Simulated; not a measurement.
# KBr: a line through a two-coordinate scan

Program: an electronic-structure code. Level of theory: DFT LDA, scalar-relativistic, plane waves, PAW. These are calculated values, not measurements.

**1. Starting point**

Symmetry: Pm-3m, No. 221, cubic system. Conventional cell: a = 3.830 Å, b = 3.830 Å, c = 3.830 Å, α = 90.00°, β = 90.00°, γ = 90.00°. K (site symmetry m-3m) has 8 Br at 3.32 Å as nearest neighbours. Br (site symmetry m-3m) has 8 K at 3.32 Å as nearest neighbours.

Structure file:

```
K Br
1.0
     3.83001    0.00000    0.00000
     0.00000    3.83001    0.00000
     0.00000    0.00000    3.83001
K Br
1 1
Direct
  0.00000 0.00000 0.00000
  0.50000 0.50000 0.50000
```

It goes back to a database entry, which need not be the stable form.

It is the result of an earlier relaxation at this level (volume 28.09 Å³/atom; gap on the mesh: 4.02 eV).

**2. Plan of the line**

The energy is mapped over two normal modes frozen in (zone-centre modes of the cell shown, which folds in the wave vector (0, 0, 1/2) of the primitive cell).

First coordinate, amplitude of mode 4 (57 cm⁻¹), largest displacement: 11 values from −0.557 Å. Second coordinate, amplitude of mode 10 (106 cm⁻¹), largest displacement: 11 values from −0.354 Å.

Nothing else is relaxed (the cell and all other modes fixed). Energies count from the relaxed high-symmetry cell. Points are written as (first, second).

The modes come from a phonon run on the reference cell, made beforehand.

Displacement patterns for an amplitude of 1 (Å):

| atom | x1 | y1 | z1 | x2 | y2 | z2 |
| --- | --- | --- | --- | --- | --- | --- |
| K1 | 0.000 | 0.000 | 0.000 | 0.000 | 0.000 | 1.000 |
| K2 | 0.000 | 0.000 | 0.000 | 0.000 | 0.000 | 1.000 |
| Br3 | 1.000 | 0.000 | 0.000 | 0.000 | 0.000 | -0.489 |
| Br4 | -1.000 | 0.000 | 0.000 | 0.000 | 0.000 | -0.489 |

**3. Grid point (−0.557 Å, −0.071 Å)**

input.yaml

```yaml
crystal:
  lattice:
    - [3.8300121826, 0.0, 0.0]
    - [0.0, 3.8300121826, 0.0]
    - [0.0, 0.0, 7.6600243652]
  atoms:
    - { symbol: K, position: [0.0, 0.0, -0.0092427904] }
    - { symbol: K, position: [0.0, 0.0, 0.4907572096] }
    - { symbol: Br, position: [0.3545696532, 0.5, 0.2545226446] }
    - { symbol: Br, position: [0.6454303468, 0.5, 0.7545226446] }
basis:
  ecutwfc: 420
kpoints:
  mp_grid: { grid: [6, 6, 4] }
hamiltonian:
  xc: lda
scf:
  occupations: { method: gaussian, width: 0.05 }
output:
  forces: true
  stress: true
  eigenvalues: true
```

The run is started by

```
> dft run input.yaml --threads 1 --pin off --max-ram 2048MiB --backend cpu --events-out ev --progress --plain --runs-dir out
```

**Question.** How long does this run take on 1 thread of Arm Neoverse V1, shared host, and how much memory does it need?

About 8.5 s, with a peak of 0.33 GiB.
